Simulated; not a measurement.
Write a Python script for the program, Python API that makes a ladder of methods at one geometry of C₂H₇NOSi, SMILES CN1C[SiH]1O. Settings (for the species named): PBE, cc-pVDZ basis, multiplicity 1. The script varies functional: pbe, hf, pbe0, hse06.

The script reads `c2h7nosi.xyz`:
```text
12

C    -1.47580    0.02370   -0.06230
N    -0.10930    0.21170   -0.36800
C     0.53370   -1.03710   -0.60880
Si    1.23300    0.11530    0.74380
O     2.05970    1.40870    0.30240
H    -1.74830   -0.71240    0.64510
H    -2.04860   -0.14560   -0.99210
H    -1.88420    1.02300    0.32350
H     1.21810   -1.08880   -1.41450
H     0.13660   -1.95980   -0.21140
H     0.48170    0.20150    2.08360
H     1.68040    1.90460   -0.40720
```

Script `c2h7nosi_methods.py`:
```python
"""One geometry of C2H7NOSi, method by method."""

from pathlib import Path

import dft as az
import numpy as np

params = {
    "basis_set": "cc-pVDZ",
}


def main() -> None:
    mol = az.Crystal.molecule_from_extxyz("c2h7nosi.xyz")

    base = (
        mol.calculation()
        .basis(gaussian=params["basis_set"])
        .accuracy("high")
    )

    print("functional    E (Ha)        dipole (D)   HOMO (eV)  LUMO (eV)")
    for name in ["pbe", "hf", "pbe0", "hse06"]:
        rep = base.functional(name).forces().orbitals().run(threads=1, backend="cpu", runs_dir="runs").report
        lines = Path(rep["orbitals_path"]).read_text().splitlines()
        field_of = lambda key: [line.split("=")[1].strip() for line in lines if line.startswith(key)]
        orbitals = [(27.211386 * float(e), s, float(n)) for e, s, n in zip(field_of("Ene="), field_of("Spin="), field_of("Occup="))]
        homo = max(e for e, _, n in orbitals if n > 0.5)
        lumo = min(e for e, _, n in orbitals if n < 0.5)
        dipole = 4.803205 * np.linalg.norm(rep["charge_distribution"]["dipole_moment_e_ang"])
        print(f"{name:10s} {rep['free_energy_ev'] / 27.211386246:14.6f} {dipole:9.3f} {homo:11.3f} {lumo:10.3f}")


if __name__ == "__main__":
    main()
```

`python c2h7nosi_methods.py` gives:
```text
functional    E (Ha)        dipole (D)   HOMO (eV)  LUMO (eV)
pbe           -499.442998     0.991      -4.797     -1.753
hf            -498.003683     1.070      -8.515      2.259
pbe0          -499.490222     0.963      -5.930     -0.967
hse06         -499.473161     0.965      -5.536     -1.343
```

Notes:
- These settings explore the input space; basis and method may be short of convergence.
- The geometry is a force-field or estimated start, not a minimum of this method, and the basis set is short of its limit. A lower total doesn't mark the better method: functionals have no common bound, and MP2 and coupled cluster aren't variational.
- Levels such as HOMO and LUMO are orbital energies: with these approximate functionals they aren't the ionisation energy and electron affinity, and their gap isn't the fundamental gap.
- For Al to Cl the sets with a tight d function, cc-pV(X+d)Z, are usual.
- hse06 follows the composition of plane-wave codes, whose totals differ by tens of mHa, up to about 0.1 Ha, from the form usual in Gaussian-basis programs (wpbeh).
- The whole script took 52 s on 1 thread of Arm Neoverse V2, with other jobs on the host, peak memory 0.54 GiB.
